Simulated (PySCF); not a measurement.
# C₃H₉NSi: core binding energies at several levels of theory

How much do the core binding energies of C₃H₉NSi (`CN1C[SiH2]C1`) depend on the level of theory, and what does each level cost?

Programs: PySCF 2.14.0, with density-fitted response routines of our own. Each step states its level of theory. These are calculated values for one molecule in the gas phase, unless marked as measured. Atoms count from 0, in the outputs and in this text.

### Step 1. Starting geometry

14 atoms, charge 0, multiplicity 1; geometry from: GFN2-xTB. The atoms were then displaced at random by about 0.01 Å, so the start is not that level's minimum.

Bonds of the start (Å): C0–N1 1.41, N1–C2 1.46, C2–Si3 1.96, Si3–C4 1.93, C4–N1 1.46, C0–H5 1.09, C0–H6 1.10, C0–H7 1.12, C2–H8 1.11, C2–H9 1.07, Si3–H10 1.42, Si3–H11 1.46, C4–H12 1.11, C4–H13 1.09.

### Step 2. Optimising the geometry at PBE0-D3(BJ)/def2-SVP

The job: settings as JSON, then the geometry in Å.

```
{"job": {"xc": "PBE0", "basis": "def2-SVP", "d3": "d3bj", "grid": 1, "shake": 0.01, "kind": "geom"}, "charge": 0, "multiplicity": 1}
C     -1.730050     0.455400    -0.096550
N     -0.401950     0.192770    -0.486270
C      0.050670    -1.170630    -0.242630
Si     1.869520    -0.493320     0.053150
C      0.638050     0.983790     0.169700
H     -2.428390    -0.157550    -0.669390
H     -1.923530     0.315060     0.976710
H     -1.963370     1.526070    -0.341660
H     -0.385630    -1.609870     0.681750
H     -0.144710    -1.826330    -1.069470
H      2.698580    -0.499490    -1.104900
H      2.538320    -0.917670     1.278020
H      0.344370     1.271770     1.202260
H      0.830970     1.914930    -0.358460
```

The run is started by

```bash
> OMP_NUM_THREADS=1 python probes_run.py task.json out
```

The driver reads the jobs from task.json and runs them one after another.

The log of the run:

```text
step   0  E = -463.38743763  max force = 0.053134
step   1  E = -463.39508544  max force = 0.005423
step   2  E = -463.39552514  max force = 0.003129
step   3  E = -463.39561295  max force = 0.000996
step   4  E = -463.39564608  max force = 0.000634
step   5  E = -463.39566785  max force = 0.000598
step   6  E = -463.39567513  max force = 0.000412
optimisation converged
```

Wall time 38 s (1 thread of Arm Neoverse V1, shared host); peak memory 0.48 GiB.

The steps of the relaxation:

```csv
step,energy from step 0 (eV),largest force component (eV/Å)
0,0.0000,2.7323
1,-0.2081,0.2789
2,-0.2201,0.1609
3,-0.2225,0.0512
4,-0.2234,0.0326
5,-0.2240,0.0308
6,-0.2242,0.0212
```

Close pairs (by a distance rule), those that changed most:

```csv
bond,before (Å),after (Å),change (Å)
Si3–H10,1.424,1.492,+0.068
C2–Si3,1.963,1.899,-0.065
Si3–H11,1.459,1.494,+0.035
C2–H9,1.073,1.102,+0.029
Si3–C4,1.927,1.899,-0.028
C0–N1,1.409,1.434,+0.025
C0–H7,1.123,1.102,-0.021
C0–H6,1.100,1.115,+0.015
```

The next job starts from the end point, and lists it.

```csv
at the end point,value
point group (found at 0.08 Å tolerance),Cs
"rotational constants (GHz, main isotopes)","9.050, 2.956, 2.430"
dipole moment (D),0.57
```

### Step 3. Core holes by ΔSCF: SCAN, X2C

The job: settings as JSON, then the geometry in Å.

```
{"job": {"kind": "xps"}, "charge": 0, "multiplicity": 1}
C     -1.671621     0.463062    -0.073097
N     -0.310703     0.203579    -0.442652
C      0.200078    -1.155089    -0.255131
Si     1.928130    -0.369322    -0.215645
C      0.728652     1.062564     0.126720
H     -2.348507    -0.208892    -0.624360
H     -1.860636     0.320374     1.016144
H     -1.944040     1.498851    -0.330721
H     -0.082255    -1.603977     0.725086
H     -0.092375    -1.857680    -1.052755
H      2.627993    -0.307288    -1.532291
H      2.892846    -0.783882     0.847157
H      0.597901     1.256466     1.216016
H      0.837894     2.032514    -0.385772
```

With the program's defaults for keys left out, this is: delta-SCF UKS SCAN, pcX-2 on the ionised atom, pcseg-1 elsewhere, spin-free X2C.

The log of the run:

```text
ground state, core basis on atom 0 (C), 150 functions
  cycle   1  E = -464.37451085  |g| = 4.58e-01
  cycle   2  E = -464.28574515  |g| = 7.11e-01
  cycle   3  E = -464.43195391  |g| = 1.05e-01
  cycle   4  E = -464.43414687  |g| = 4.32e-02
  cycle   5  E = -464.43452433  |g| = 9.92e-03
  cycle   6  E = -464.43454958  |g| = 2.93e-03
  cycle   7  E = -464.43455183  |g| = 9.01e-04
  cycle   8  E = -464.43455257  |g| = 2.32e-04
  E(ground) = -464.47564874 Eh
hole in C 1s of atom 0
  cycle   1  E = -453.17574594  |g| = 1.50e+00
  cycle   2  E = -452.34179516  |g| = 1.92e+00
  cycle   3  E = -453.68147416  |g| = 3.58e-01
  cycle   4  E = -453.72314304  |g| = 1.66e-01
  cycle   5  E = -453.73455179  |g| = 5.58e-02
  cycle   6  E = -453.73569389  |g| = 1.55e-02
  cycle   7  E = -453.73579485  |g| = 8.32e-03
  cycle   8  E = -453.73583470  |g| = 3.02e-03
  cycle   9  E = -453.73584128  |g| = 1.26e-03
  cycle  10  E = -453.73584367  |g| = 2.83e-04
  E(ion) = -453.77594758 Eh   <S^2> = 0.7709   hole on atom = 1.000   binding energy = 291.154 eV
ground state, core basis on atom 1 (N), 150 functions
  cycle   1  E = -464.44804865  |g| = 7.57e-02
  cycle   2  E = -464.44798556  |g| = 2.99e-02
  cycle   3  E = -464.44798514  |g| = 3.05e-02
  cycle   4  E = -464.44817127  |g| = 4.99e-03
  cycle   5  E = -464.44817469  |g| = 8.38e-04
  cycle   6  E = -464.44817556  |g| = 1.59e-04
  E(ground) = -464.48829986 Eh
hole in N 1s of atom 1
  cycle   1  E = -448.86407548  |g| = 1.87e+00
  cycle   2  E = -447.83794010  |g| = 2.33e+00
  cycle   3  E = -449.50545360  |g| = 4.57e-01
  cycle   4  E = -449.57698166  |g| = 1.08e-01
  cycle   5  E = -449.58176319  |g| = 2.89e-02
  cycle   6  E = -449.58215845  |g| = 9.90e-03
  cycle   7  E = -449.58221099  |g| = 2.95e-03
  cycle   8  E = -449.58221724  |g| = 1.27e-03
  cycle   9  E = -449.58221882  |g| = 4.99e-04
  E(ion) = -449.62117768 Eh   <S^2> = 0.7680   hole on atom = 1.000   binding energy = 404.555 eV
ground state, core basis on atom 2 (C), 150 functions
  cycle   1  E = -464.43685978  |g| = 5.76e-02
  cycle   2  E = -464.43680526  |g| = 2.26e-02
  cycle   3  E = -464.43674813  |g| = 2.77e-02
  cycle   4  E = -464.43691629  |g| = 2.48e-03
  cycle   5  E = -464.43691666  |g| = 5.67e-04
  cycle   6  E = -464.43691680  |g| = 1.22e-04
  E(ground) = -464.47771672 Eh
hole in C 1s of atom 2
  cycle   1  E = -453.18106725  |g| = 1.51e+00
  cycle   2  E = -452.23560241  |g| = 2.00e+00
  cycle   3  E = -453.70638948  |g| = 3.51e-01
  cycle   4  E = -453.75154268  |g| = 1.25e-01
  cycle   5  E = -453.75785946  |g| = 5.43e-02
  cycle   6  E = -453.75934114  |g| = 1.60e-02
  cycle   7  E = -453.75944359  |g| = 8.48e-03
  cycle   8  E = -453.75948033  |g| = 2.41e-03
  cycle   9  E = -453.75948553  |g| = 1.50e-03
  cycle  10  E = -453.75948699  |g| = 7.06e-04
  cycle  11  E = -453.75948754  |g| = 1.34e-04
  E(ion) = -453.79953638 Eh   <S^2> = 0.7731   hole on atom = 1.000   binding energy = 290.568 eV
ground state, core basis on atom 3 (Si), 161 functions
  cycle   1  E = -464.52990648  |g| = 2.87e-01
  cycle   2  E = -464.52994824  |g| = 3.77e-02
  cycle   3  E = -464.52987115  |g| = 3.34e-02
  cycle   4  E = -464.53008723  |g| = 9.28e-03
  cycle   5  E = -464.53010875  |g| = 9.28e-04
  cycle   6  E = -464.53010916  |g| = 1.99e-04
  E(ground) = -464.53042264 Eh
hole in Si 1s of atom 3
  cycle   1  E = -395.60931477  |g| = 4.35e+00
  cycle   2  E = -394.56580232  |g| = 2.44e+00
  cycle   3  E = -395.36012946  |g| = 1.52e+00
  cycle   4  E = -396.62462177  |g| = 3.09e-01
  cycle   5  E = -396.64458999  |g| = 2.45e-01
  cycle   6  E = -396.67248609  |g| = 4.18e-02
  cycle   7  E = -396.67323037  |g| = 1.48e-02
  cycle   8  E = -396.67332830  |g| = 5.22e-03
  cycle   9  E = -396.67334394  |g| = 1.39e-03
  cycle  10  E = -396.67334649  |g| = 6.59e-04
  cycle  11  E = -396.67334618  |g| = 1.71e-04
  E(ion) = -396.68155726 Eh   <S^2> = 0.7527   hole on atom = 1.000   binding energy = 1846.262 eV
hole in Si 2p of atom 3
  cycle   1  E = -460.26858395  |g| = 1.24e+00
  cycle   2  E = -458.99990225  |g| = 1.56e+00
  cycle   3  E = -460.22905402  |g| = 8.41e-01
  cycle   4  E = -460.57201235  |g| = 1.82e-01
  cycle   5  E = -460.58982284  |g| = 1.21e-01
  cycle   6  E = -460.59629337  |g| = 2.47e-02
  cycle   7  E = -460.59655525  |g| = 7.57e-03
  cycle   8  E = -460.59658627  |g| = 1.95e-03
  cycle   9  E = -460.59658870  |g| = 6.30e-04
  cycle  10  E = -460.59658741  |g| = 3.62e-04
  E(ion) = -460.60867140 Eh   <S^2> = 0.7522   hole on atom = 1.002   binding energy = 106.716 eV
  2p3/2 = 106.518 eV   2p1/2 = 107.141 eV
```

It took 38 s on 1 thread of Arm Neoverse V1, shared host; peak memory 0.61 GiB.

The holes in one table. −ε is the ground-state orbital energy:

```csv
hole,stands for,environment,ΔSCF (eV; 2p as the shell's mean),−ε (eV),⟨S²⟩
C1s on C0,C0,methyl carbon bonded to N,291.15,274.0,0.771
N1s on N1,N1,amine nitrogen,404.56,385.9,0.768
C1s on C2,"C2, C4",sp3 CH2 bonded to N and Si,290.57,273.9,0.773
Si1s on Si3,Si3,"silicon bonded to 2 C, 2 H, in a 4-membered ring",1846.26,1793.2,0.753
Si2p on Si3,Si3,"silicon bonded to 2 C, 2 H, in a 4-membered ring",106.73,96.1,0.752
```

Each hole run stands for the others of its class of like atoms.

With the spin-orbit splitting: Si3 2p3/2 106.52, 2p1/2 107.14 eV. The table gives each 2p level as the mean over the whole 2p shell (two parts 2p3/2, one part 2p1/2), which differs a little from the single hole in the log.

### Step 4. Core holes by ΔSCF: B3LYP, X2C

Same as in step 3 but for these lines:

```diff
@@ -1,2 +1,2 @@
-{"job": {"kind": "xps"}, "charge": 0, "multiplicity": 1}
+{"job": {"kind": "xps", "xc": "B3LYP"}, "charge": 0, "multiplicity": 1}
 C     -1.671621     0.463062    -0.073097
```

With the program's defaults for keys left out, this is: delta-SCF UKS B3LYP, pcX-2 on the ionised atom, pcseg-1 elsewhere, spin-free X2C.

The log of the run:

```text
ground state, core basis on atom 0 (C), 150 functions
  cycle   1  E = -464.51844031  |g| = 3.60e-01
  cycle   2  E = -464.48785770  |g| = 4.93e-01
  cycle   3  E = -464.55465411  |g| = 7.04e-02
  cycle   4  E = -464.55552977  |g| = 3.16e-02
  cycle   5  E = -464.55572580  |g| = 6.11e-03
  cycle   6  E = -464.55573340  |g| = 1.76e-03
  cycle   7  E = -464.55573356  |g| = 3.89e-04
  E(ground) = -464.55569829 Eh
hole in C 1s of atom 0
  cycle   1  E = -453.29974709  |g| = 1.51e+00
  cycle   2  E = -452.67926534  |g| = 1.81e+00
  cycle   3  E = -453.81697863  |g| = 2.89e-01
  cycle   4  E = -453.84663100  |g| = 1.11e-01
  cycle   5  E = -453.85191454  |g| = 3.22e-02
  cycle   6  E = -453.85234736  |g| = 7.08e-03
  cycle   7  E = -453.85237239  |g| = 2.79e-03
  cycle   8  E = -453.85237668  |g| = 1.29e-03
  cycle   9  E = -453.85237811  |g| = 3.44e-04
  E(ion) = -453.85232635 Eh   <S^2> = 0.7605   hole on atom = 1.000   binding energy = 291.254 eV
ground state, core basis on atom 1 (N), 150 functions
  cycle   1  E = -464.56781703  |g| = 5.33e-02
  cycle   2  E = -464.56773963  |g| = 2.61e-02
  cycle   3  E = -464.56773326  |g| = 2.66e-02
  cycle   4  E = -464.56788130  |g| = 1.36e-03
  cycle   5  E = -464.56788134  |g| = 3.32e-04
  E(ground) = -464.56786152 Eh
hole in N 1s of atom 1
  cycle   1  E = -448.99409742  |g| = 1.88e+00
  cycle   2  E = -448.15382009  |g| = 2.25e+00
  cycle   3  E = -449.65685141  |g| = 3.58e-01
  cycle   4  E = -449.70048554  |g| = 7.86e-02
  cycle   5  E = -449.70288759  |g| = 1.31e-02
  cycle   6  E = -449.70296571  |g| = 3.91e-03
  cycle   7  E = -449.70297423  |g| = 1.14e-03
  cycle   8  E = -449.70297581  |g| = 5.13e-04
  cycle   9  E = -449.70297580  |g| = 2.12e-04
  E(ion) = -449.70302781 Eh   <S^2> = 0.7598   hole on atom = 1.000   binding energy = 404.493 eV
ground state, core basis on atom 2 (C), 150 functions
  cycle   1  E = -464.55702019  |g| = 4.46e-02
  cycle   2  E = -464.55694561  |g| = 2.69e-02
  cycle   3  E = -464.55703940  |g| = 1.76e-02
  cycle   4  E = -464.55710790  |g| = 1.76e-03
  cycle   5  E = -464.55710835  |g| = 3.91e-04
  E(ground) = -464.55701507 Eh
hole in C 1s of atom 2
  cycle   1  E = -453.30636699  |g| = 1.52e+00
  cycle   2  E = -452.58311445  |g| = 1.89e+00
  cycle   3  E = -453.84273866  |g| = 2.86e-01
  cycle   4  E = -453.87282548  |g| = 9.67e-02
  cycle   5  E = -453.87674514  |g| = 3.70e-02
  cycle   6  E = -453.87741538  |g| = 8.84e-03
  cycle   7  E = -453.87744914  |g| = 2.59e-03
  cycle   8  E = -453.87745428  |g| = 9.29e-04
  cycle   9  E = -453.87745509  |g| = 4.76e-04
  E(ion) = -453.87736471 Eh   <S^2> = 0.7613   hole on atom = 1.000   binding energy = 290.608 eV
ground state, core basis on atom 3 (Si), 161 functions
  cycle   1  E = -464.62366535  |g| = 1.64e-01
  cycle   2  E = -464.62375897  |g| = 3.54e-02
  cycle   3  E = -464.62380333  |g| = 2.07e-02
  cycle   4  E = -464.62386945  |g| = 5.12e-03
  cycle   5  E = -464.62387563  |g| = 6.49e-04
  cycle   6  E = -464.62387459  |g| = 8.75e-05
  E(ground) = -464.62406971 Eh
hole in Si 1s of atom 3
  cycle   1  E = -395.74116500  |g| = 4.39e+00
  cycle   2  E = -396.03309256  |g| = 2.04e+00
  cycle   3  E = -396.60655610  |g| = 6.28e-01
  cycle   4  E = -396.78697146  |g| = 2.52e-01
  cycle   5  E = -396.81931649  |g| = 8.97e-02
  cycle   6  E = -396.82328624  |g| = 1.80e-02
  cycle   7  E = -396.82339333  |g| = 7.90e-03
  cycle   8  E = -396.82342137  |g| = 9.86e-04
  cycle   9  E = -396.82342149  |g| = 4.32e-04
  E(ion) = -396.82361433 Eh   <S^2> = 0.7520   hole on atom = 1.000   binding energy = 1844.944 eV
hole in Si 2p of atom 3
  cycle   1  E = -460.36924198  |g| = 1.23e+00
  cycle   2  E = -460.34596172  |g| = 1.02e+00
  cycle   3  E = -460.67902875  |g| = 1.91e-01
  cycle   4  E = -460.69706010  |g| = 9.11e-02
  cycle   5  E = -460.70086238  |g| = 3.51e-02
  cycle   6  E = -460.70145160  |g| = 7.11e-03
  cycle   7  E = -460.70147518  |g| = 1.32e-03
  cycle   8  E = -460.70147684  |g| = 6.12e-04
  cycle   9  E = -460.70147723  |g| = 2.93e-04
  E(ion) = -460.70170182 Eh   <S^2> = 0.7535   hole on atom = 1.002   binding energy = 106.733 eV
  2p3/2 = 106.515 eV   2p1/2 = 107.133 eV
```

Wall time 39 s (1 thread of Arm Neoverse V1, shared host); peak memory 0.62 GiB.

Binding energies by hole, beside the orbital energy of the ground state; the difference holds orbital relaxation and, for a density functional, its self-interaction error:

```csv
hole,stands for,environment,ΔSCF (eV; 2p as the shell's mean),−ε (eV),⟨S²⟩
C1s on C0,C0,methyl carbon bonded to N,291.25,277.4,0.760
N1s on N1,N1,amine nitrogen,404.49,389.7,0.760
C1s on C2,"C2, C4",sp3 CH2 bonded to N and Si,290.61,277.2,0.761
Si1s on Si3,Si3,"silicon bonded to 2 C, 2 H, in a 4-membered ring",1844.94,1802.8,0.752
Si2p on Si3,Si3,"silicon bonded to 2 C, 2 H, in a 4-membered ring",106.72,98.7,0.754
```

Each hole run stands for the others of its class of like atoms.

With the spin-orbit splitting: Si3 2p3/2 106.51, 2p1/2 107.13 eV. The table gives each 2p level as the mean over the whole 2p shell (two parts 2p3/2, one part 2p1/2), which differs a little from the single hole in the log.

### Step 5. Core-electron binding energies: PBE0, X2C

Same as in step 4 but for these lines:

```diff
@@ -1,2 +1,2 @@
-{"job": {"kind": "xps", "xc": "B3LYP"}, "charge": 0, "multiplicity": 1}
+{"job": {"kind": "xps", "xc": "PBE0"}, "charge": 0, "multiplicity": 1}
 C     -1.671621     0.463062    -0.073097
```

Method: delta-SCF UKS PBE0, pcX-2 on the ionised atom, pcseg-1 elsewhere, spin-free X2C.

The log of the run:

```text
ground state, core basis on atom 0 (C), 150 functions
  cycle   1  E = -464.16898448  |g| = 3.00e-01
  cycle   2  E = -464.15895336  |g| = 3.60e-01
  cycle   3  E = -464.19451559  |g| = 5.54e-02
  cycle   4  E = -464.19505480  |g| = 2.54e-02
  cycle   5  E = -464.19518244  |g| = 4.89e-03
  cycle   6  E = -464.19518767  |g| = 1.27e-03
  cycle   7  E = -464.19518890  |g| = 3.17e-04
  E(ground) = -464.19524351 Eh
hole in C 1s of atom 0
  cycle   1  E = -452.96175902  |g| = 1.51e+00
  cycle   2  E = -452.50582087  |g| = 1.67e+00
  cycle   3  E = -453.48129721  |g| = 2.75e-01
  cycle   4  E = -453.50932886  |g| = 9.12e-02
  cycle   5  E = -453.51298156  |g| = 2.62e-02
  cycle   6  E = -453.51328662  |g| = 5.61e-03
  cycle   7  E = -453.51330435  |g| = 2.55e-03
  cycle   8  E = -453.51330901  |g| = 1.34e-03
  cycle   9  E = -453.51331077  |g| = 3.65e-04
  E(ion) = -453.51335478 Eh   <S^2> = 0.7638   hole on atom = 1.000   binding energy = 290.669 eV
ground state, core basis on atom 1 (N), 150 functions
  cycle   1  E = -464.20870046  |g| = 7.35e-02
  cycle   2  E = -464.20864395  |g| = 2.53e-02
  cycle   3  E = -464.20860060  |g| = 2.90e-02
  cycle   4  E = -464.20877842  |g| = 1.97e-03
  cycle   5  E = -464.20877980  |g| = 3.35e-04
  E(ground) = -464.20886059 Eh
hole in N 1s of atom 1
  cycle   1  E = -448.64788814  |g| = 1.88e+00
  cycle   2  E = -447.96321345  |g| = 2.13e+00
  cycle   3  E = -449.31426792  |g| = 3.44e-01
  cycle   4  E = -449.35532600  |g| = 7.00e-02
  cycle   5  E = -449.35725979  |g| = 1.09e-02
  cycle   6  E = -449.35731675  |g| = 3.63e-03
  cycle   7  E = -449.35732540  |g| = 1.23e-03
  cycle   8  E = -449.35732749  |g| = 4.90e-04
  E(ion) = -449.35745716 Eh   <S^2> = 0.7621   hole on atom = 1.000   binding energy = 404.127 eV
ground state, core basis on atom 2 (C), 150 functions
  cycle   1  E = -464.19723138  |g| = 6.11e-02
  cycle   2  E = -464.19715517  |g| = 2.98e-02
  cycle   3  E = -464.19721968  |g| = 2.41e-02
  cycle   4  E = -464.19734307  |g| = 2.30e-03
  cycle   5  E = -464.19734508  |g| = 3.44e-04
  E(ground) = -464.19732676 Eh
hole in C 1s of atom 2
  cycle   1  E = -452.96595354  |g| = 1.52e+00
  cycle   2  E = -452.40533116  |g| = 1.76e+00
  cycle   3  E = -453.50373558  |g| = 2.76e-01
  cycle   4  E = -453.53279166  |g| = 8.52e-02
  cycle   5  E = -453.53586344  |g| = 3.17e-02
  cycle   6  E = -453.53635875  |g| = 7.63e-03
  cycle   7  E = -453.53638576  |g| = 2.63e-03
  cycle   8  E = -453.53639294  |g| = 1.00e-03
  cycle   9  E = -453.53639388  |g| = 4.47e-04
  E(ion) = -453.53637835 Eh   <S^2> = 0.7651   hole on atom = 1.000   binding energy = 290.099 eV
ground state, core basis on atom 3 (Si), 161 functions
  cycle   1  E = -464.26290167  |g| = 2.08e-01
  cycle   2  E = -464.26295168  |g| = 2.77e-02
  cycle   3  E = -464.26294771  |g| = 2.25e-02
  cycle   4  E = -464.26304813  |g| = 4.60e-03
  cycle   5  E = -464.26305362  |g| = 5.40e-04
  cycle   6  E = -464.26305371  |g| = 1.47e-04
  E(ground) = -464.26321715 Eh
hole in Si 1s of atom 3
  cycle   1  E = -395.41237012  |g| = 4.39e+00
  cycle   2  E = -395.83305567  |g| = 1.90e+00
  cycle   3  E = -396.33422974  |g| = 5.44e-01
  cycle   4  E = -396.46970198  |g| = 2.06e-01
  cycle   5  E = -396.49190370  |g| = 6.67e-02
  cycle   6  E = -396.49409583  |g| = 1.34e-02
  cycle   7  E = -396.49415805  |g| = 5.46e-03
  cycle   8  E = -396.49417142  |g| = 7.21e-04
  cycle   9  E = -396.49417193  |g| = 3.55e-04
  E(ion) = -396.49430906 Eh   <S^2> = 0.7521   hole on atom = 1.000   binding energy = 1844.086 eV
hole in Si 2p of atom 3
  cycle   1  E = -460.02231520  |g| = 1.22e+00
  cycle   2  E = -460.05692723  |g| = 9.37e-01
  cycle   3  E = -460.33614973  |g| = 1.68e-01
  cycle   4  E = -460.35053601  |g| = 7.45e-02
  cycle   5  E = -460.35307594  |g| = 2.91e-02
  cycle   6  E = -460.35348259  |g| = 5.53e-03
  cycle   7  E = -460.35349667  |g| = 1.28e-03
  cycle   8  E = -460.35349806  |g| = 6.03e-04
  cycle   9  E = -460.35349877  |g| = 3.20e-04
  E(ion) = -460.35366674 Eh   <S^2> = 0.7544   hole on atom = 1.002   binding energy = 106.384 eV
  2p3/2 = 106.166 eV   2p1/2 = 106.782 eV
```

Wall time 38 s (1 thread of Arm Neoverse V1, shared host); peak memory 0.62 GiB.

The holes in one table. −ε is the ground-state orbital energy:

```csv
hole,stands for,environment,ΔSCF (eV; 2p as the shell's mean),−ε (eV),⟨S²⟩
C1s on C0,C0,methyl carbon bonded to N,290.67,278.7,0.764
N1s on N1,N1,amine nitrogen,404.13,391.6,0.762
C1s on C2,"C2, C4",sp3 CH2 bonded to N and Si,290.10,278.6,0.765
Si1s on Si3,Si3,"silicon bonded to 2 C, 2 H, in a 4-membered ring",1844.09,1806.5,0.752
Si2p on Si3,Si3,"silicon bonded to 2 C, 2 H, in a 4-membered ring",106.37,99.4,0.754
```

Each hole run stands for the others of its class of like atoms.

With the spin-orbit splitting: Si3 2p3/2 106.17, 2p1/2 106.78 eV. The table gives each 2p level as the mean over the whole 2p shell (two parts 2p3/2, one part 2p1/2), which differs a little from the single hole in the log.

(Continued in part 2 of 3.)
